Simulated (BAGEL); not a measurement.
# HF/6-31G(d) (density fitting with qzvpp-jkfit, spherical functions) run of SiHBrF2 (SMILES F[SiH](F)Br)

What is the vertical ionisation energy of SiHBrF2 at HF/6-31G* (density fitting with qzvpp-jkfit, spherical functions)? 

The calculation is run with BAGEL 1.2.2.

### Step 1. The molecule

The species is SiHBrF2 (5 atoms), meant as a singlet with charge 0. SMILES: `F[SiH](F)Br`. Geometry: relaxed at PBE0-D4/def2-TZVP.

Bond lengths: F1–Si2 1.578 Å, Si2–F3 1.578 Å, Si2–Br4 2.183 Å, Si2–H5 1.466 Å. Angles: F1–Si2–F3 107.6°, F1–Si2–Br4 109.1°, F3–Si2–Br4 109.1°, F1–Si2–H5 109.7°, F3–Si2–H5 109.7°, Br4–Si2–H5 111.6°.

### Step 2. The energy at HF/6-31G(d) (density fitting with qzvpp-jkfit, spherical functions)

Input file hf.json:

```json
{ "bagel" : [

{
  "title" : "molecule",
  "basis" : "6-31gs.json",
  "df_basis" : "qzvpp-jkfit",
  "angstrom" : "true",
  "geometry" : [
    { "atom" : "F", "xyz" : [      -0.224900,      -0.396300,       1.531900 ] },
    { "atom" : "Si", "xyz" : [       0.124200,       0.002500,       0.045800 ] },
    { "atom" : "F", "xyz" : [       0.210200,       1.576700,      -0.017200 ] },
    { "atom" : "Br", "xyz" : [      -1.476800,      -0.678900,      -1.271900 ] },
    { "atom" : "H", "xyz" : [       1.417200,      -0.577700,      -0.330000 ] }
  ]
},

{
  "title" : "hf"
},

{
  "title" : "print",
  "file" : "orbitals.molden",
  "orbitals" : "true"
}

]}
```

The basis set 6-31G* is read from a file made from the Basis Set Exchange's data (not shown).

Run with:

```bash
$ BAGEL_NUM_THREADS=1 BAGEL hf.json > hf.out
```

Standard output:

```text
* using 1 threads per process

  ===============================================================
  ===============================================================

  *** Geometry ***

  { "atom" : "F", "xyz" : [     -0.424999,     -0.748898,      2.894871 ] },
  { "atom" : "Si", "xyz" : [      0.234704,      0.004724,      0.086549 ] },
  { "atom" : "F", "xyz" : [      0.397220,      2.979531,     -0.032503 ] },
  { "atom" : "Br", "xyz" : [     -2.790748,     -1.282935,     -2.403543 ] },
  { "atom" : "H", "xyz" : [      2.678120,     -1.091695,     -0.623610 ] },

  Number of auxiliary basis functions:      566

  Since a DF basis is specified, we compute 2- and 3-index integrals:
    o Being stored without compression. Storage requirement is 0.029 GB

  Number of basis functions:       80
  Number of electrons      :       68

    * METHOD: MOLECULE                             0.38

  *** RHF ***

  === Nuclear Repulsion ===
   343.2334597798

      * DIIS with orbital gradients will be used.

  === RHF iteration (6-31gs.json) ===
      0      -3060.44523790          0.02040945           0.12
      1      -3060.57958821          0.01296950           0.12
      2      -3060.65439587          0.00080934           0.12
      3      -3060.65503353          0.00022399           0.11
      4      -3060.65506978          0.00006307           0.11
      5      -3060.65507349          0.00001713           0.12
      6      -3060.65507390          0.00000574           0.12
      7      -3060.65507396          0.00000100           0.11
      8      -3060.65507396          0.00000022           0.11
      9      -3060.65507396          0.00000008           0.11
     10      -3060.65507396          0.00000003           0.11
     11      -3060.65507396          0.00000001           0.12
    * SCF iteration converged.

    * Permanent dipole moment:
           (   -0.464862,     0.255932,     0.195256) a.u.

    * METHOD: HF                                   1.71

    * METHOD: PRINT                                0.02

  ===============================================================
```

Wall time 2.2 s (1 thread of Arm Neoverse V1, shared host); peak memory 0.14 GiB.

### Step 3. The doublet cation at the same level

Input file input.json:

```json
{ "bagel": [

{
  "title": "molecule",
  "basis": "6-31gs.json",
  "df_basis": "qzvpp-jkfit",
  "angstrom": true,
  "geometry": [
    { "atom": "F", "xyz": [   -0.224900,   -0.396300,    1.531900 ] },
    { "atom": "Si", "xyz": [    0.124200,    0.002500,    0.045800 ] },
    { "atom": "F", "xyz": [    0.210200,    1.576700,   -0.017200 ] },
    { "atom": "Br", "xyz": [   -1.476800,   -0.678900,   -1.271900 ] },
    { "atom": "H", "xyz": [    1.417200,   -0.577700,   -0.330000 ] }
  ]
},
{
  "title": "uhf",
  "charge": 1,
  "nopen": 1
},
{
  "title": "print",
  "file": "orbitals.molden",
  "orbitals": true
}

]}
```

The basis set 6-31G* is read from a file made from the Basis Set Exchange's data (not shown).

Run with:

```bash
$ BAGEL_NUM_THREADS=1 BAGEL input.json > input.out
```

Standard output:

```text
* using 1 threads per process

  ===============================================================
  ===============================================================

  *** Geometry ***

  { "atom" : "F", "xyz" : [     -0.424999,     -0.748898,      2.894871 ] },
  { "atom" : "Si", "xyz" : [      0.234704,      0.004724,      0.086549 ] },
  { "atom" : "F", "xyz" : [      0.397220,      2.979531,     -0.032503 ] },
  { "atom" : "Br", "xyz" : [     -2.790748,     -1.282935,     -2.403543 ] },
  { "atom" : "H", "xyz" : [      2.678120,     -1.091695,     -0.623610 ] },

  Number of auxiliary basis functions:      566

  Since a DF basis is specified, we compute 2- and 3-index integrals:
    o Being stored without compression. Storage requirement is 0.029 GB

  Number of basis functions:       80
  Number of electrons      :       68

    * METHOD: MOLECULE                             0.37

  *** Open-shell HF ***

  === Nuclear Repulsion ===
   343.2334597798

      * DIIS with orbital gradients will be used.

  === UHF iteration (6-31gs.json) ===
      0      -3059.95878934          0.04365689           0.23
      1      -3060.13551547          0.02886901           0.22
      2      -3060.20139815          0.01804408           0.23
      3      -3060.24143279          0.00186504           0.22
      4      -3060.24634736          0.00120881           0.22
      5      -3060.24943384          0.00079037           0.23
      6      -3060.25123379          0.00051128           0.23
      7      -3060.25215863          0.00030103           0.23
      8      -3060.25245012          0.00014089           0.22
      9      -3060.25249995          0.00004850           0.21
     10      -3060.25250482          0.00002078           0.23
     11      -3060.25250705          0.00000943           0.23
     12      -3060.25250778          0.00000288           0.23
     13      -3060.25250798          0.00000130           0.22
     14      -3060.25250803          0.00000092           0.24
     15      -3060.25250805          0.00000064           0.22
     16      -3060.25250805          0.00000034           0.23
     17      -3060.25250806          0.00000019           0.23
     18      -3060.25250806          0.00000012           0.22
     19      -3060.25250806          0.00000007           0.23
     20      -3060.25250806          0.00000003           0.23
     21      -3060.25250806          0.00000002           0.23
     22      -3060.25250806          0.00000002           0.25
     23      -3060.25250806          0.00000002           0.23
     24      -3060.25250806          0.00000002           0.25
     25      -3060.25250806          0.00000002           0.22
     26      -3060.25250806          0.00000002           0.23
     27      -3060.25250806          0.00000002           0.23
     28      -3060.25250806          0.00000002           0.23
     29      -3060.25250806          0.00000002           0.22
     30      -3060.25250806          0.00000001           0.23
     31      -3060.25250806          0.00000001           0.22
     32      -3060.25250806          0.00000001           0.23
     33      -3060.25250806          0.00000001           0.22
    * SCF iteration converged.

    * S^2 (UHF) is 0.7571

    * Permanent dipole moment:
           (    0.262886,     0.896382,     1.215448) a.u.

    * METHOD: UHF                                  8.12

    * METHOD: PRINT                                0.02

  ===============================================================
```

Wall time 8.7 s (1 thread of Arm Neoverse V1, shared host); peak memory 0.14 GiB.

### Step 4. What came out

Level: HF/6-31G* (density fitting with qzvpp-jkfit, spherical functions).

| quantity | value |
| --- | --- |
| singlet SiHBrF2: total energy | -3060.65507 Eh |
| singlet SiHBrF2: dipole moment | 1.44 D |
| singlet SiHBrF2: HOMO energy | -12.20 eV |
| singlet SiHBrF2: LUMO energy | 4.18 eV |
| singlet SiHBrF2: HOMO–LUMO gap | 16.38 eV |
| doublet cation: total energy | -3060.25251 Eh |
| doublet cation: ⟨S²⟩ | 0.757 |
| vertical ionisation energy (to the doublet cation) | 10.954 eV |

**Reading.** The vertical ionisation energy comes to 10.95 eV (1057 kJ/mol). −ε(HOMO) before ionisation, 12.20 eV, is 1.25 eV above this ionisation energy.
